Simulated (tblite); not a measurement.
# BSnH4OF (SMILES O[BH][SnH2][F]) at GFN1-xTB

What is the energy change on altering one bond length of BSnH4OF at GFN1-xTB? 

Program for the calculation: tblite 0.8.0.

31 further runs of the same task are left out: 31 set aside as unsound or not needed.

**1. The system as given**

The species is BSnH4OF (8 atoms), meant as a singlet with charge 0. As SMILES, `O[BH][SnH2][F]`. The shape comes from GFN2-xTB, which is rough for such elements, and wasn't checked as a minimum. This is one conformer, not always the lowest.

Bond lengths: O1–B2 1.288 Å, B2–Sn3 2.283 Å, Sn3–F4 2.045 Å, O1–H5 0.969 Å, B2–H6 1.164 Å, Sn3–H7 1.721 Å, Sn3–H8 1.721 Å. Angles: O1–B2–Sn3 113.9°, B2–Sn3–F4 85.2°, O1–B2–H6 121.6°, Sn3–B2–H6 124.5°, B2–O1–H5 118.1°, B2–Sn3–H7 129.0°, B2–Sn3–H8 128.2°, F4–Sn3–H7 97.7°, F4–Sn3–H8 97.3°, H7–Sn3–H8 102.0°.

**2. Energy and gradient at GFN1-xTB**

Input file start.xyz:

```xyz
8

O     -0.522650     1.624080    -0.838410
B      0.104730     1.316750     0.244220
Sn     0.339980    -0.930530     0.571010
F     -0.610210    -1.116480    -1.229980
H     -0.828240     0.902760    -1.408410
H      0.505970     2.134050     0.969550
H      1.690550    -1.940780     0.226250
H     -0.680130    -1.989850     1.465770
```

Input file job.py:

```python
import json
import numpy as np
from tblite.interface import Calculator
from tblite.interface import symbols_to_numbers

symbols = list(map(str, np.loadtxt("start.xyz", skiprows=2, usecols=0, dtype=str, ndmin=1)))
numbers = np.array(symbols_to_numbers(symbols))
positions = np.loadtxt("start.xyz", skiprows=2, usecols=(1, 2, 3), ndmin=2) / 0.5291772

calc = Calculator("GFN1-xTB", numbers, positions, charge=0, uhf=0)
calc.set("accuracy", 0.1)
calc.add("spin-polarization", 1.0)
wfn = calc.singlepoint()

print(f"E(total): {wfn.get('energy') * 27.211386:.8f} eV")
eps = np.atleast_2d(wfn.get("orbital-energies")) * 27.211386
occ = np.atleast_2d(wfn.get("orbital-occupations"))
filled = occ.sum(axis=0) if eps.shape[0] == 1 else occ[0]
homo = np.nonzero(filled > 0.5)[0].max()
print(f"HOMO {eps[0, homo]:.4f} eV")
if homo + 1 < eps.shape[1]:
    print(f"LUMO {eps[0, homo + 1]:.4f} eV, gap {eps[0, homo + 1] - eps[0, homo]:.4f} eV")
mu = wfn.get("dipole") * 2.541746
print(f"dipole: {np.linalg.norm(mu):.4f} D, components " + " ".join(f"{c:.4f}" for c in mu))
q = wfn.get("charges")
g = wfn.get("gradient")
print("atom     charge      dE/dx        dE/dy        dE/dz   (Eh/bohr)")
for i, s in enumerate(symbols):
    print(f"{s:<2}{i + 1:<3} {q[i]:9.4f} {g[i, 0]:12.7f} {g[i, 1]:12.7f} {g[i, 2]:12.7f}")
print(f"gradient norm {np.linalg.norm(g):.6f} Eh/bohr")
out = {k: np.asarray(wfn.get(k)).tolist() for k in ("energy", "gradient", "charges", "dipole", "orbital-energies", "orbital-occupations")}
out.update(symbols=symbols, positions=(positions * 0.529177210903).tolist())
json.dump(out, open("results.json", "w"))
```

The run is started by

```sh
$ python job.py
```

What it wrote:

```text
------------------------------------------------------------
  cycle        total energy    energy error   density error
------------------------------------------------------------
      1     -15.78796539967  -1.5862595E+01   3.5313776E-01
      2     -15.93028905857  -1.4232366E-01   1.7229814E-01
      3     -15.93397595384  -3.6868953E-03   6.6918641E-02
      4     -15.93426883013  -2.9287630E-04   1.6993172E-02
      5     -15.93519208823  -9.2325809E-04   7.7608159E-03
      6     -15.93536198091  -1.6989268E-04   9.5821112E-04
      7     -15.93536017473   1.8061783E-06   8.8606009E-04
      8     -15.93536308989  -2.9151647E-06   4.9871921E-05
      9     -15.93536309600  -6.1081060E-09   2.4785894E-05
     10     -15.93536309786  -1.8621371E-09   4.9424718E-06
     11     -15.93536309794  -7.8316020E-11   1.9080745E-07
------------------------------------------------------------

 total:                                   0.013 sec
E(total): -433.62331631 eV
HOMO -11.7019 eV
LUMO -7.4184 eV, gap 4.2835 eV
dipole: 3.8764 D, components 1.4328 2.1511 2.8890
atom     charge      dE/dx        dE/dy        dE/dz   (Eh/bohr)
O 1     -0.4884    0.0099529   -0.0046397    0.0172200
B 2      0.4386   -0.0108588    0.0129496   -0.0183092
Sn3      0.1611    0.0069168    0.0002365    0.0125870
F 4     -0.4412   -0.0054546   -0.0022003   -0.0107097
H 5      0.3923    0.0000433    0.0046964    0.0006103
H 6     -0.0692   -0.0017153   -0.0044784   -0.0034171
H 7      0.0039    0.0029871   -0.0032431   -0.0001766
H 8      0.0029   -0.0018714   -0.0033209    0.0021952
gradient norm 0.038594 Eh/bohr
```

Wall time 0.3 s (1 thread of Intel Xeon at 2.50GHz (Skylake/Cascade Lake), shared host).

**3. The distorted shape, same level**

Input file script.py:

```python
import json
import numpy as np
from ase import Atom, Atoms
from tblite.ase import TBLite
from ase.units import kcal, mol as mol_
from ase.units import Debye

molecule = Atoms([
    Atom("O", (-0.843628, 0.970268, -1.418649)),
    Atom("B", (-0.216248, 0.662938, -0.336019)),
    Atom("Sn", (0.019002, -1.584342, -0.009229)),
    Atom("F", (-0.931188, -1.770292, -1.810219)),
    Atom("H", (-1.149218, 0.248948, -1.988649)),
    Atom("H", (0.505970, 2.134050, 0.969550)),
    Atom("H", (1.369572, -2.594592, -0.353989)),
    Atom("H", (-1.001108, -2.643662, 0.885531)),
])
start = molecule.get_positions()

molecule.calc = TBLite(
    method="GFN1-xTB",
    charge=0,
    accuracy=0.1,
    spin_polarization=1.0,
    verbosity=0,
)
print(f"Energy: {molecule.get_potential_energy() / (kcal / mol_):.6f} kcal/mol")
print(f"Dipole: {np.linalg.norm(molecule.get_dipole_moment()) / Debye:.4f} D")
print("Charges:", np.round(molecule.get_charges(), 4))
print("Forces (eV/angstrom):")
for a, F in zip(molecule, molecule.get_forces()):
    print(f"{a.symbol:<2} {F[0]:11.6f} {F[1]:11.6f} {F[2]:11.6f}")
json.dump(dict(energy=molecule.get_potential_energy(), forces=molecule.get_forces().tolist(), dipole=molecule.get_dipole_moment().tolist(), charges=molecule.get_charges().tolist(),
               symbols=molecule.get_chemical_symbols(), start=start.tolist(), final=molecule.positions.tolist()), open("results.json", "w"))
```

The run is started by

```sh
$ python script.py
```

What it wrote:

```text
Energy: -9936.750513 kcal/mol
Dipole: 2.3695 D
Charges: [-0.4835  0.4212  0.1817 -0.4329  0.4007 -0.1263  0.0199  0.019 ]
Forces (eV/angstrom):
O    -0.206968    0.287527   -0.346403
B     1.382164    1.372736    2.450673
Sn   -0.324906    0.008684   -0.599286
F     0.304407    0.153812    0.597241
H    -0.032495   -0.170221   -0.087757
H    -1.068075   -2.066233   -1.922565
H    -0.103615    0.206018   -0.010182
H     0.049489    0.207677   -0.081721
```

Run time: 0.29 s. Hardware: 1 thread of Intel Xeon at 2.50GHz (Skylake/Cascade Lake), shared host.

**4. Summary of results**

Level: GFN1-xTB.

| quantity | value |
| --- | --- |
| first shape: total energy | -15.93536 Eh |
| first shape: dipole moment | 3.88 D |
| first shape: HOMO energy | -11.70 eV |
| first shape: LUMO energy | -7.42 eV |
| first shape: HOMO–LUMO gap | 4.28 eV |
| first shape: largest force on an atom | 1.281 eV/Å |
| distorted shape: total energy | -15.83522 Eh |
| distorted shape: dipole moment | 2.37 D |
| distorted shape: largest force on an atom | 3.131 eV/Å |
| energy change with the B2–H6 bond stretched from 1.164 to 2.095 Å | 2.725 eV |

What this shows: With the B2–H6 bond stretched from 1.164 to 2.095 Å the energy rises by 2.73 eV (63 kcal/mol). The first shape isn't relaxed at this level, so the change isn't measured from a minimum. The largest force (first shape) is 1.28 eV/Å: the shape isn't a stationary point for this species at this level. Mulliken charges (distorted shape) run from -0.48 on O1 to +0.42 on B2.
